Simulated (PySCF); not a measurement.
# CdHOF (SMILES [OH][Cd][F]): levels of theory compared

Wanted: a comparison of 6 runs (HF/STO-3G, HF/3-21G, HF/def2-SVP, HF/def2-SVPD, PBE0/def2-SVP, wB97X/def2-SVP) of CdHOF. 

Program for the calculation: PySCF 2.14.0.

### 1 The system as given

CdHOF: 4 atoms, total charge 0, spin state singlet. As SMILES, `[OH][Cd][F]`. The shape is that of a PBE0-D4/def2-TZVP optimisation.

Bond lengths: O1–Cd2 1.952 Å, Cd2–F3 1.928 Å, O1–H4 0.960 Å. Angles: O1–Cd2–F3 176.2°, Cd2–O1–H4 112.1°.

### 2 Energy and forces at HF/STO-3G (run 1)

The input, input.py:

```python
from pyscf import gto

molecule = gto.M(
    atom='''
O     -1.617039     1.335280    -1.505923
Cd     1.081301    -0.370575     0.342418
F      3.903229    -1.939804     2.030511
H     -3.262801     0.861148    -0.905557
''',
    max_memory=1860,
    spin=0,
    basis='sto-3g',
    unit='bohr',
    verbose=4,
)

mf = molecule.RHF()
mf.conv_tol = 1e-10
mf.kernel()
if not mf.converged:
    mf = mf.newton().run(mf.mo_coeff, mf.mo_occ)

energy = mf.e_tot
print(f'total energy: {energy:.8f} hartree')
grad = mf.nuc_grad_method().kernel()
mf.analyze()
```

Launch:

```
$ OMP_NUM_THREADS=1 python input.py
```

What it wrote:

```text
PySCF version 2.14.0

[... 74 lines left out ...]
Two-electron Energy =                 2400.767468338409799
[... 9 lines left out ...]
MO #6   energy= -26.2617415745742  occ= 2
[... 7 lines left out ...]
MO #14  energy= -15.33266516312    occ= 2
[... 7 lines left out ...]
MO #22  energy= -1.1447849080573   occ= 2
[... 7 lines left out ...]
MO #30  energy= -0.338027726638858 occ= 2
[... 7 lines left out ...]
MO #38  energy= 0.807552916921852  occ= 0
[... 45 lines left out ...]
Dipole moment(X, Y, Z, Debye): -0.89735, -0.40882,  0.49873
```

Wall time 2.3 s (1 thread of Intel Xeon at 2.70GHz, shared host); peak memory 0.12 GiB.

### 3 Energy and forces at HF/3-21G (run 2)

The input, run.py:

```python
import pyscf.grad
from pyscf import gto, scf

system = gto.Mole()
system.atom = '''
O     -1.617039     1.335280    -1.505923
Cd     1.081301    -0.370575     0.342418
F      3.903229    -1.939804     2.030511
H     -3.262801     0.861148    -0.905557
'''
system.basis = '3-21g'
system.verbose = 3
system.charge = 0
system.spin = 0
system.max_memory = 1860
system.unit = 'bohr'
system.build()

myscf = scf.RHF(system)
myscf.conv_tol = 1e-10
myscf.kernel()
if not myscf.converged:
    myscf = myscf.newton().run(myscf.mo_coeff, myscf.mo_occ)

etot = myscf.e_tot
print(f'total energy: {etot:.8f} hartree')
grad = myscf.Gradients().kernel()
myscf.analyze()
```

Launch:

```
$ OMP_NUM_THREADS=1 python run.py
```

What it wrote:

```text
converged SCF energy = -5613.76801877539
[... 14 lines left out ...]
MO #6   energy= -27.7676908383052  occ= 2
[... 9 lines left out ...]
MO #16  energy= -16.1339283127013  occ= 2
[... 9 lines left out ...]
MO #26  energy= -0.821472807158023 occ= 2
[... 9 lines left out ...]
MO #36  energy= 0.0654579416383345 occ= 0
[... 9 lines left out ...]
MO #46  energy= 1.5281356952187    occ= 0
[... 9 lines left out ...]
MO #56  energy= 3.91642301372341   occ= 0
[... 5 lines left out ...]
Dipole moment(X, Y, Z, Debye): -2.13710, -0.36194,  0.49003
```

Wall time 2.5 s (1 thread of Intel Xeon at 2.70GHz, shared host); peak memory 0.13 GiB.

### 4 Energy and forces at HF/def2-SVP (core potential) (run 3)

The input, input.xyz:

```xyz
4
CdFHO
O     -0.855700     0.706600    -0.796900
Cd     0.572200    -0.196100     0.181200
F      2.065500    -1.026500     1.074500
H     -1.726600     0.455700    -0.479200
```

The input, calc.py:

```python
import pyscf.grad
from pyscf import gto, scf

mol = gto.M(
    atom='input.xyz',
    max_memory=1860,
    ecp={'Cd': 'def2-svp'},
    basis='def2-svp',
    verbose=3,
)

hf = scf.RHF(mol)
hf.conv_tol = 1e-10
hf.kernel()
if not hf.converged:
    hf = hf.newton().run(hf.mo_coeff, hf.mo_occ)

e_tot = hf.e_tot
print('E(%s) = %.9f' % ('HF', e_tot))
grad = hf.Gradients().kernel()
dip = hf.dip_moment()
pop, q = hf.mulliken_pop()
```

Launch:

```
$ OMP_NUM_THREADS=1 python calc.py
```

What it wrote:

```text
converged SCF energy = -341.57102577897
[... 8 lines left out ...]
Dipole moment(X, Y, Z, Debye): -2.13434, -0.19477,  0.29924
[... 69 lines left out ...]
charge of    3H =      0.19037
```

It took 3.3 s on 1 thread of Intel Xeon at 2.70GHz, shared host; peak memory 0.14 GiB.

Runs 4 to 5 aren't shown in full; the table further down has their settings and results.

### 5 Energy and gradient at wB97X/def2-SVP (core potential) (run 6)

The input, calc.py:

```python
# [OH][Cd][F]
from pyscf import gto, dft

system = gto.M(
    atom='''
O     -1.617039     1.335280    -1.505923
Cd     1.081301    -0.370575     0.342418
F      3.903229    -1.939804     2.030511
H     -3.262801     0.861148    -0.905557
''',
    charge=0,
    max_memory=1860,
    basis='def2-svp',
    verbose=4,
    ecp={'Cd': 'def2-svp'},
    unit='bohr',
)

ks = dft.RKS(system)
ks.xc = 'wb97x'
ks.conv_tol = 1e-10
ks.grids.level = 5
ks.kernel()
if not ks.converged:
    ks = ks.newton().run(ks.mo_coeff, ks.mo_occ)

e_tot = ks.e_tot
print(f'total energy: {e_tot:.8f} hartree')
grad = ks.nuc_grad_method().kernel()
dip = ks.dip_moment()
pop, q = ks.mulliken_pop()
```

Launch:

```
$ OMP_NUM_THREADS=1 python calc.py
```

What it wrote:

```text
PySCF version 2.14.0

[... 77 lines left out ...]
converged SCF energy = -343.246391324559
total energy: -343.24639132 hartree
[... 11 lines left out ...]
Dipole moment(X, Y, Z, Debye): -2.01529, -0.10860,  0.19668
[... 69 lines left out ...]
charge of    3H =      0.17667
```

Wall time 18 s (1 thread of Intel Xeon at 2.70GHz, shared host); peak memory 0.64 GiB.

### 6 All runs side by side

```
run                            level  core potential  integration grid   energy (Eh)  dipole moment (D)  HOMO energy (eV)  LUMO energy (eV)  wall time
  1                        HF/STO-3G               –                 –  -5584.067328               1.11             -7.82              8.89      2.3 s
  2                         HF/3-21G               –                 –  -5613.768019               2.22            -11.68              0.97      2.5 s
  3     HF/def2-SVP (core potential)        def2-svp                 –   -341.571026               2.16            -12.43              1.20      3.3 s
  4    HF/def2-SVPD (core potential)        def2-svp                 –   -341.598425               2.06            -12.77              0.71        6 s
  5   PBE0/def2-SVP (core potential)        def2-svp                 5   -343.079163               2.06             -8.12             -1.63       15 s
  6  wB97X/def2-SVP (core potential)        def2-svp                 5   -343.246391               2.03            -10.57              0.47       18 s
```

### 7 Summary of results

```
                       quantity          value
            run 6: total energy  -343.24639 Eh
           run 6: dipole moment         2.03 D
             run 6: HOMO energy      -10.57 eV
             run 6: LUMO energy        0.47 eV
           run 6: HOMO–LUMO gap       11.03 eV
run 6: largest force on an atom     0.156 eV/Å
```

In words: The dipole moment (its size) runs from 1.11 D (HF/STO-3G) to 2.22 D (HF/3-21G). The HOMO–LUMO gap runs from 6.48 eV (PBE0/def2-SVP) to 16.71 eV (HF/STO-3G). The two ends differ in method and basis and core potential. Totals of different functionals can't be ranked against each other. Some runs of one species differ in core potentials or relativity; totals across that change don't compare. In run 1 the basis is minimal, so the values are rough. In runs 1, 2 relativity is left out where basis or elements ask for it. All runs together took 48 s, the longest 18 s.
